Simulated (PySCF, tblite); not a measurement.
# GeH₈O₃, a solvent cluster: motion, NMR shifts and spin-spin couplings, part 2 of 4

tblite 0.8.0 and PySCF 2.14.0. Atoms count from 0, parts from 1. Earlier steps stand in the parts before.

### 7 Indirect couplings: B3LYP/pcSseg-1+pcJ-1

Job settings and geometry (Å):

```
{"job": {"kind": "j", "xc": "B3LYP", "basis": "pcJ-1", "nuclei": 4, "iso": false}, "charge": 0, "multiplicity": 1, "parts": [{"atoms": "0-5", "charge": 0, "multiplicity": 1}, {"atoms": "6-8", "charge": 0, "multiplicity": 1}, {"atoms": "9-11", "charge": 0, "multiplicity": 1}]}
O      0.570340     0.702840     1.091660
Ge     0.125660     0.133420    -0.463850
H      1.414500     0.365750     1.587110
H      1.314610     0.136890    -1.385250
H     -0.467020    -1.244050    -0.377940
H     -0.898310     1.122530    -0.923300
O      2.531720     0.220760     2.394920
H      2.605990     1.185120     2.573580
H      2.321340    -0.205250     3.231250
O      1.892750     2.820560     2.384150
H      2.255160     3.447870     1.755810
H      1.137050     2.398820     1.941700
```

With the program's defaults for keys left out, this is: B3LYP/pcJ-1 Ge:pcSseg-1 indirect spin-spin coupling, non-relativistic, gas phase.

What it wrote:

```text
coarse grid: 42736 points
cycle   1  E = -2307.0747032308  dE = -4.288e-01  |g| = 1.496e+00  |ddm| = 2.511e+00
cycle   2  E = -2306.5339239941  dE =  5.408e-01  |g| = 2.250e+00  |ddm| = 2.299e+00
cycle   3  E = -2307.3325187258  dE = -7.986e-01  |g| = 3.800e-01  |ddm| = 1.855e+00
cycle   4  E = -2307.3556208514  dE = -2.310e-02  |g| = 1.282e-01  |ddm| = 2.878e-01
cycle   5  E = -2307.3579623753  dE = -2.342e-03  |g| = 3.010e-02  |ddm| = 8.110e-02
cycle   6  E = -2307.3580888152  dE = -1.264e-04  |g| = 7.607e-03  |ddm| = 1.717e-02
cycle   7  E = -2307.3580950300  dE = -6.215e-06  |g| = 1.321e-03  |ddm| = 5.029e-03
final grid: 89640 points
cycle   8  E = -2307.3580570708  dE =  6.137e-08  |g| = 1.630e-03  |ddm| = 2.287e-03
cycle   9  E = -2307.3580566429  dE =  4.278e-07  |g| = 2.369e-03  |ddm| = 2.497e-03
cycle  10  E = -2307.3580574390  dE = -7.960e-07  |g| = 3.029e-04  |ddm| = 1.491e-03
cycle  11  E = -2307.3580574537  dE = -1.469e-08  |g| = 5.021e-05  |ddm| = 2.039e-04
cycle  12  E = -2307.3580574540  dE = -3.492e-10  |g| = 9.552e-06  |ddm| = 3.516e-05
converged SCF energy = -2307.3580574540

Indirect spin-spin couplings (Hz)
  i      j    bonds     total        FC       PSO       DSO        SD
  0 O    2 H    1    -73.322   -67.865    -4.456    -0.946    -0.055
  0 O    3 H    2     -1.958    -2.340    -0.194     0.486     0.089
  0 O    4 H    2     -5.293    -5.629    -0.246     0.490     0.092
  0 O    5 H    2    -14.321   -14.548    -0.178     0.329     0.076
  0 O    6 O   99     11.252    12.154    -1.067     0.028     0.138
  0 O    7 H   99      1.150     1.259     0.045    -0.179     0.025
  0 O    8 H   99      0.789     0.832    -0.018     0.041    -0.066
  0 O    9 O   99      1.932     2.348    -0.423     0.023    -0.017
  0 O   11 H   99      3.716     3.938     0.475    -0.727     0.031
  2 H    3 H    3     -0.879    -0.322     0.069    -0.626         -
  2 H    4 H    3     -2.345    -1.258     0.690    -1.777         -
  2 H    5 H    3      8.183    10.258     2.341    -4.417         -
  2 H    6 O   99      8.179     8.190     1.168    -0.810    -0.369
  2 H    7 H   99     -1.068    -1.561    -1.771     2.264         -
  2 H    8 H   99     -0.343    -0.551     1.040    -0.832         -
  2 H   10 H   99      0.159     0.032     0.721    -0.593         -
  2 H   11 H   99      0.781    -0.057    -3.082     3.921         -
  3 H    6 O   99      0.418     0.370     0.054    -0.005    -0.001
  4 H    6 O   99      0.249     0.166    -0.009     0.097    -0.004
  4 H    7 H   99     -0.700    -0.004     0.921    -1.617         -
  5 H    6 O   99     -0.746    -0.888    -0.103     0.257    -0.012
  5 H    7 H   99     -0.785    -0.049     0.648    -1.384         -
  6 O    7 H    1    -80.626   -72.778    -7.674    -0.297     0.123
  6 O    8 H    1    -81.460   -68.444   -12.560    -0.230    -0.225
  6 O    9 O   99      2.810     3.298    -0.579     0.005     0.086
  6 O   10 H   99      0.219     0.125    -0.076     0.181    -0.011
  6 O   11 H   99      0.545     0.544     0.055    -0.099     0.045
  7 H    8 H    2     -7.838    -8.682     6.837    -5.993         -
  7 H    9 O   99      6.352     6.119     0.795    -0.562         -
  7 H   10 H   99     -0.304    -0.352     0.792    -0.744         -
  7 H   11 H   99      0.232    -0.070    -2.219     2.521         -
```

Run time: 26 s. Hardware: 1 thread of Arm Neoverse V1, shared host; peak memory 0.99 GiB.

In short: J(O6,H8) -81.5 Hz, J(O6,H7) -80.6 Hz, J(O0,H2) -73.3 Hz.

### 8 Shielding tensors: PBE0/pcSseg-1

Job settings and geometry (Å):

```
{"job": {"kind": "nmr", "xc": "PBE0", "basis": "pcSseg-1", "pop": false, "iso": false}, "charge": 0, "multiplicity": 1, "parts": [{"atoms": "0-5", "charge": 0, "multiplicity": 1}, {"atoms": "6-8", "charge": 0, "multiplicity": 1}, {"atoms": "9-11", "charge": 0, "multiplicity": 1}]}
O      0.636930     0.695910     1.109910
Ge     0.135280     0.155290    -0.418410
H      1.591760     0.351070     1.670370
H      1.308770     0.140490    -1.366270
H     -0.453120    -1.227320    -0.337330
H     -0.896010     1.126540    -0.910410
O      2.523010     0.261120     2.369830
H      2.573580     1.249550     2.554720
H      2.246200    -0.178870     3.184890
O      1.878370     2.760600     2.386920
H      2.260530     3.408970     1.792460
H      1.156660     2.322580     1.887780
```

Level: GIAO PBE0/pcSseg-1 NMR shielding, non-relativistic, gas phase.

What it wrote:

```text
coarse grid: 42736 points
cycle   1  E = -2306.4924919968  dE = -4.045e-01  |g| = 1.368e+00  |ddm| = 2.833e+00
cycle   2  E = -2306.0738050359  dE =  4.187e-01  |g| = 1.975e+00  |ddm| = 2.176e+00
cycle   3  E = -2306.7108861523  dE = -6.371e-01  |g| = 3.633e-01  |ddm| = 1.759e+00
cycle   4  E = -2306.7331176839  dE = -2.223e-02  |g| = 1.023e-01  |ddm| = 2.671e-01
cycle   5  E = -2306.7346567016  dE = -1.539e-03  |g| = 2.237e-02  |ddm| = 6.862e-02
cycle   6  E = -2306.7347367028  dE = -8.000e-05  |g| = 5.354e-03  |ddm| = 1.441e-02
cycle   7  E = -2306.7347393732  dE = -2.670e-06  |g| = 1.219e-03  |ddm| = 3.286e-03
final grid: 89640 points
cycle   8  E = -2306.7347123435  dE =  2.592e-08  |g| = 1.477e-03  |ddm| = 2.048e-03
cycle   9  E = -2306.7347121205  dE =  2.230e-07  |g| = 1.950e-03  |ddm| = 2.062e-03
cycle  10  E = -2306.7347126198  dE = -4.993e-07  |g| = 2.479e-04  |ddm| = 1.209e-03
cycle  11  E = -2306.7347126298  dE = -9.980e-09  |g| = 3.475e-05  |ddm| = 1.634e-04
cycle  12  E = -2306.7347126300  dE = -1.869e-10  |g| = 6.659e-06  |ddm| = 2.648e-05
converged SCF energy = -2306.7347126300

GIAO shielding tensors (ppm)
atom      isotropic    diamagn.    paramagn.     s11        s22        s33       span
  0 O      340.382     400.994     -60.612    265.172    345.049    410.926    145.754
  1 Ge    1426.070    2756.506   -1330.436   1281.761   1315.197   1681.252    399.490
  2 H       13.495      22.760      -9.265     -8.389     -2.723     51.597     59.985
  3 H       26.737      29.798      -3.061     19.812     22.910     37.489     17.677
  4 H       26.820      29.606      -2.786     19.975     22.292     38.193     18.218
  5 H       27.012      29.670      -2.658     20.243     22.705     38.087     17.844
  6 O      273.249     392.031    -118.782    232.944    282.562    304.240     71.297
  7 H       21.915      27.412      -5.497      8.682     15.225     41.839     33.158
  8 H       29.024      29.697      -0.673     22.901     23.550     40.621     17.721
  9 O      312.618     390.263     -77.645    279.201    303.198    355.455     76.254
 10 H       30.349      31.763      -1.414     22.929     24.742     43.376     20.447
 11 H       25.937      30.340      -4.403     13.800     18.890     45.122     31.322
```

Wall time 11 s (1 thread of Arm Neoverse V1, shared host); peak memory 0.76 GiB.

In short: δ O6 62.8, O9 23.5, O0 -4.3, Ge1 -95, H2 18.22, H7 9.80 ppm.

### 9 Spin-spin couplings: B3LYP/pcSseg-1+pcJ-1

The job, as its differences from that of step 8:

```diff
@@ -1,2 +1,2 @@
-{"job": {"kind": "nmr", "xc": "PBE0", "basis": "pcSseg-1", "pop": false, "iso": false}, "charge": 0, "multiplicity": 1, "parts": [{"atoms": "0-5", "charge": 0, "multiplicity": 1}, {"atoms": "6-8", "charge": 0, "multiplicity": 1}, {"atoms": "9-11", "charge": 0, "multiplicity": 1}]}
+{"job": {"kind": "j", "xc": "B3LYP", "basis": "pcJ-1", "nuclei": 4, "iso": false}, "charge": 0, "multiplicity": 1, "parts": [{"atoms": "0-5", "charge": 0, "multiplicity": 1}, {"atoms": "6-8", "charge": 0, "multiplicity": 1}, {"atoms": "9-11", "charge": 0, "multiplicity": 1}]}
 O      0.636930     0.695910     1.109910
```

Level: B3LYP/pcJ-1 Ge:pcSseg-1 indirect spin-spin coupling, non-relativistic, gas phase.

What it wrote:

```text
coarse grid: 42736 points
cycle   1  E = -2307.0535571896  dE = -3.647e-01  |g| = 1.498e+00  |ddm| = 2.531e+00
cycle   2  E = -2306.3696157985  dE =  6.839e-01  |g| = 2.380e+00  |ddm| = 2.687e+00
cycle   3  E = -2307.3005576597  dE = -9.309e-01  |g| = 4.717e-01  |ddm| = 2.307e+00
cycle   4  E = -2307.3371986884  dE = -3.664e-02  |g| = 1.358e-01  |ddm| = 3.466e-01
cycle   5  E = -2307.3397791720  dE = -2.580e-03  |g| = 3.595e-02  |ddm| = 9.055e-02
cycle   6  E = -2307.3399742087  dE = -1.950e-04  |g| = 8.676e-03  |ddm| = 2.149e-02
cycle   7  E = -2307.3399821683  dE = -7.960e-06  |g| = 1.786e-03  |ddm| = 5.690e-03
final grid: 89640 points
cycle   8  E = -2307.3399056537  dE =  2.792e-07  |g| = 2.412e-03  |ddm| = 3.188e-03
cycle   9  E = -2307.3399043598  dE =  1.294e-06  |g| = 3.770e-03  |ddm| = 3.993e-03
cycle  10  E = -2307.3399064470  dE = -2.087e-06  |g| = 5.480e-04  |ddm| = 2.534e-03
cycle  11  E = -2307.3399064920  dE = -4.499e-08  |g| = 5.920e-05  |ddm| = 3.406e-04
cycle  12  E = -2307.3399064925  dE = -5.352e-10  |g| = 1.312e-05  |ddm| = 4.617e-05
converged SCF energy = -2307.3399064925

Indirect spin-spin couplings (Hz)
  i      j    bonds     total        FC       PSO       DSO        SD
  0 O    2 H    1    -36.626   -34.543    -1.218    -1.107     0.242
  0 O    3 H    2     -3.051    -3.450    -0.164     0.477     0.086
  0 O    4 H    2     -6.166    -6.522    -0.236     0.502     0.090
  0 O    5 H    2    -11.525   -11.832    -0.187     0.411     0.083
  0 O    6 O   99     17.236    18.414    -1.327     0.030     0.118
  0 O    7 H   99      1.366     1.489     0.043    -0.208     0.041
  0 O    8 H   99      1.317     1.396    -0.021     0.006    -0.063
  0 O    9 O   99      3.714     4.245    -0.525     0.026    -0.031
  0 O   11 H   99      4.836     5.062     0.542    -0.798     0.030
  2 H    3 H    3     -0.602    -0.213    -0.283    -0.107         -
  2 H    4 H    3     -1.779    -0.825     0.313    -1.267         -
  2 H    5 H    3      5.292     7.301     1.722    -3.731         -
  2 H    6 O   99    -13.182   -12.721     0.408    -0.740    -0.129
  2 H    7 H   99     -5.048    -5.416    -0.734     1.102         -
  2 H    8 H   99     -3.095    -3.162     2.239    -2.172         -
  2 H    9 O   99      0.293     0.375     0.104    -0.186         -
  2 H   11 H   99      0.676    -0.112    -3.508     4.296         -
  3 H    6 O   99      0.631     0.586     0.040     0.006    -0.002
  4 H    6 O   99      0.343     0.264    -0.026     0.110    -0.004
  4 H    7 H   99     -0.739    -0.005     0.945    -1.680         -
  5 H    6 O   99     -1.435    -1.574    -0.120     0.274    -0.015
  5 H    7 H   99     -0.862    -0.089     0.669    -1.441         -
  6 O    7 H    1    -76.789   -70.808    -6.011    -0.342     0.373
  6 O    8 H    1    -82.866   -70.855   -11.748    -0.249    -0.014
  6 O    9 O   99      4.469     5.010    -0.623     0.006     0.076
  6 O   10 H   99      0.253     0.151    -0.084     0.195    -0.008
  6 O   11 H   99      0.766     0.743     0.082    -0.110     0.051
  7 H    8 H    2     -7.512    -8.055     6.129    -5.587         -
  7 H    9 O   99      7.008     6.735     0.876    -0.603         -
  7 H   10 H   99     -0.435    -0.445     1.050    -1.041         -
  7 H   11 H   99     -0.202    -0.501    -2.387     2.686         -
```

It took 27 s on 1 thread of Arm Neoverse V1, shared host; peak memory 0.99 GiB.

In short: J(O6,H8) -82.9 Hz, J(O6,H7) -76.8 Hz, J(O0,H2) -36.6 Hz.

### 10 NMR shieldings: PBE0/pcSseg-1

Job settings and geometry (Å):

```
{"job": {"kind": "nmr", "xc": "PBE0", "basis": "pcSseg-1", "pop": false, "iso": false}, "charge": 0, "multiplicity": 1, "parts": [{"atoms": "0-5", "charge": 0, "multiplicity": 1}, {"atoms": "6-8", "charge": 0, "multiplicity": 1}, {"atoms": "9-11", "charge": 0, "multiplicity": 1}]}
O      0.757890     0.778190     1.055460
Ge     0.132290     0.228880    -0.399710
H      1.892250     0.278940     1.795330
H      1.232250     0.133340    -1.438140
H     -0.462900    -1.154620    -0.264500
H     -0.927890     1.160390    -0.922300
O      2.575740     0.316230     2.454080
H      2.482400     1.370100     2.582030
H      2.238360    -0.130640     3.249120
O      1.831310     2.643090     2.388010
H      2.261250     3.278250     1.808760
H      1.180080     2.149020     1.805120
```

Method: GIAO PBE0/pcSseg-1 NMR shielding, non-relativistic, gas phase.

What it wrote:

```text
coarse grid: 42736 points
cycle   1  E = -2306.4562268968  dE = -2.946e-01  |g| = 1.379e+00  |ddm| = 2.860e+00
cycle   2  E = -2305.8674552548  dE =  5.888e-01  |g| = 2.154e+00  |ddm| = 2.635e+00
cycle   3  E = -2306.6702056330  dE = -8.028e-01  |g| = 4.474e-01  |ddm| = 2.268e+00
cycle   4  E = -2306.7046929170  dE = -3.449e-02  |g| = 1.099e-01  |ddm| = 3.265e-01
cycle   5  E = -2306.7063902562  dE = -1.697e-03  |g| = 2.882e-02  |ddm| = 7.903e-02
cycle   6  E = -2306.7065259961  dE = -1.357e-04  |g| = 8.490e-03  |ddm| = 2.021e-02
cycle   7  E = -2306.7065354358  dE = -9.440e-06  |g| = 2.208e-03  |ddm| = 5.506e-03
final grid: 89640 points
cycle   8  E = -2306.7065498921  dE =  7.612e-07  |g| = 3.190e-03  |ddm| = 3.354e-03
cycle   9  E = -2306.7065477248  dE =  2.167e-06  |g| = 4.832e-03  |ddm| = 4.418e-03
cycle  10  E = -2306.7065515516  dE = -3.827e-06  |g| = 3.621e-04  |ddm| = 2.742e-03
cycle  11  E = -2306.7065515742  dE = -2.263e-08  |g| = 6.242e-05  |ddm| = 2.678e-04
cycle  12  E = -2306.7065515749  dE = -6.639e-10  |g| = 1.389e-05  |ddm| = 5.261e-05
converged SCF energy = -2306.7065515749

GIAO shielding tensors (ppm)
atom      isotropic    diamagn.    paramagn.     s11        s22        s33       span
  0 O      348.609     402.361     -53.752    276.374    355.763    413.690    137.316
  1 Ge    1425.730    2756.282   -1330.553   1271.848   1287.201   1718.141    446.292
  2 H       18.372      28.515     -10.143     -1.731      5.074     51.774     53.505
  3 H       26.668      29.748      -3.080     19.663     22.756     37.585     17.923
  4 H       26.761      29.684      -2.923     19.973     22.315     37.994     18.021
  5 H       26.830      29.580      -2.750     20.207     22.251     38.032     17.825
  6 O      268.794     388.169    -119.374    235.049    273.912    297.422     62.373
  7 H       15.842      24.010      -8.168     -1.071      6.622     41.976     43.047
  8 H       28.125      28.833      -0.708     22.190     22.547     39.639     17.448
  9 O      292.851     392.096     -99.245    256.310    286.221    336.022     79.712
 10 H       30.028      31.442      -1.415     23.127     24.648     42.308     19.181
 11 H       21.466      28.004      -6.538      6.063     12.193     46.142     40.079
```

It took 11 s on 1 thread of Arm Neoverse V1, shared host; peak memory 0.77 GiB.

In short: δ O6 67.3, O9 43.2, O0 -12.5, Ge1 -95, H7 15.87, H2 13.34 ppm.

### 11 Indirect couplings: B3LYP/pcSseg-1+pcJ-1

The job, as its differences from that of step 10:

```diff
@@ -1,2 +1,2 @@
-{"job": {"kind": "nmr", "xc": "PBE0", "basis": "pcSseg-1", "pop": false, "iso": false}, "charge": 0, "multiplicity": 1, "parts": [{"atoms": "0-5", "charge": 0, "multiplicity": 1}, {"atoms": "6-8", "charge": 0, "multiplicity": 1}, {"atoms": "9-11", "charge": 0, "multiplicity": 1}]}
+{"job": {"kind": "j", "xc": "B3LYP", "basis": "pcJ-1", "nuclei": 4, "iso": false}, "charge": 0, "multiplicity": 1, "parts": [{"atoms": "0-5", "charge": 0, "multiplicity": 1}, {"atoms": "6-8", "charge": 0, "multiplicity": 1}, {"atoms": "9-11", "charge": 0, "multiplicity": 1}]}
 O      0.757890     0.778190     1.055460
```

Level: B3LYP/pcJ-1 Ge:pcSseg-1 indirect spin-spin coupling, non-relativistic, gas phase.

What it wrote:

```text
coarse grid: 42736 points
cycle   1  E = -2307.0162235754  dE = -2.593e-01  |g| = 1.508e+00  |ddm| = 2.556e+00
cycle   2  E = -2306.0648370914  dE =  9.514e-01  |g| = 2.600e+00  |ddm| = 3.347e+00
cycle   3  E = -2307.2509640364  dE = -1.186e+00  |g| = 5.811e-01  |ddm| = 3.036e+00
cycle   4  E = -2307.3080419951  dE = -5.708e-02  |g| = 1.453e-01  |ddm| = 4.241e-01
cycle   5  E = -2307.3108676857  dE = -2.826e-03  |g| = 4.537e-02  |ddm| = 1.054e-01
cycle   6  E = -2307.3111892423  dE = -3.216e-04  |g| = 1.342e-02  |ddm| = 2.974e-02
cycle   7  E = -2307.3112128363  dE = -2.359e-05  |g| = 3.613e-03  |ddm| = 8.775e-03
cycle   8  E = -2307.3112149206  dE = -2.084e-06  |g| = 9.848e-04  |ddm| = 2.431e-03
final grid: 89640 points
cycle   9  E = -2307.3112060717  dE =  1.031e-07  |g| = 1.403e-03  |ddm| = 1.501e-03
cycle  10  E = -2307.3112056500  dE =  4.217e-07  |g| = 2.142e-03  |ddm| = 1.894e-03
cycle  11  E = -2307.3112063443  dE = -6.943e-07  |g| = 2.669e-04  |ddm| = 1.274e-03
cycle  12  E = -2307.3112063551  dE = -1.073e-08  |g| = 2.800e-05  |ddm| = 1.659e-04
cycle  13  E = -2307.3112063552  dE = -1.187e-10  |g| = 8.007e-06  |ddm| = 1.993e-05
converged SCF energy = -2307.3112063552

Indirect spin-spin couplings (Hz)
  i      j    bonds     total        FC       PSO       DSO        SD
  0 O    2 H   99      3.258     3.449     0.943    -1.203     0.070
  0 O    3 H    2     -5.148    -5.578    -0.141     0.488     0.083
  0 O    4 H    2     -7.177    -7.579    -0.209     0.520     0.091
  0 O    5 H    2     -7.741    -8.166    -0.181     0.513     0.093
  0 O    6 O   99     14.734    15.749    -1.041     0.031    -0.004
  0 O    7 H   99      0.538     0.743     0.068    -0.317     0.043
  0 O    8 H   99      0.722     0.834    -0.061    -0.014    -0.036
  0 O    9 O   99     10.210    11.062    -0.852     0.030    -0.030
  0 O   10 H   99      0.311     0.348     0.024    -0.002    -0.059
  0 O   11 H   99      7.015     7.293     0.655    -0.981     0.049
  2 H    3 H   99     -0.323    -0.045    -0.753     0.475         -
  2 H    4 H   99     -0.675    -0.106    -0.494    -0.075         -
  2 H    5 H   99     -0.421     1.440     0.857    -2.717         -
  2 H    6 O    1    -84.387   -80.526    -3.175    -0.489    -0.198
  2 H    7 H    2    -10.485   -10.774     0.535    -0.246         -
  2 H    8 H    2     -8.155    -8.385     5.647    -5.417         -
  2 H    9 O   99      0.963     1.007     0.092    -0.136         -
  2 H   11 H   99      0.644     0.013    -3.942     4.573         -
  3 H    6 O   99      0.639     0.595     0.003     0.046    -0.006
  3 H    7 H   99     -0.247     0.018     0.362    -0.627         -
  4 H    6 O   99      0.418     0.360    -0.037     0.106    -0.011
  4 H    7 H   99     -0.721    -0.014     0.805    -1.512         -
  5 H    6 O   99     -1.829    -1.969    -0.123     0.277    -0.014
  5 H    7 H   99     -0.846    -0.046     0.652    -1.452         -
  6 O    7 H    1    -58.816   -56.045    -2.885    -0.453     0.567
  6 O    8 H    1    -85.892   -75.078   -10.851    -0.262     0.299
  6 O    9 O   99      8.673     9.316    -0.762     0.005     0.114
  6 O   10 H   99      0.539     0.417    -0.082     0.204     0.000
  6 O   11 H   99      1.248     1.204     0.112    -0.120     0.052
  7 H    8 H    2     -6.423    -6.480     4.659    -4.602         -
  7 H    9 O   99      1.511     1.347     0.830    -0.666         -
  7 H   10 H   99     -0.686    -0.618     1.664    -1.732         -
  7 H   11 H   99     -2.342    -2.673    -2.759     3.089         -
```

Run time: 27 s. Hardware: 1 thread of Arm Neoverse V1, shared host; peak memory 0.99 GiB.

In short: J(O6,H8) -85.9 Hz, J(H2,O6) -84.4 Hz, J(O6,H7) -58.8 Hz.

(Part 2 of 4 ends here.)
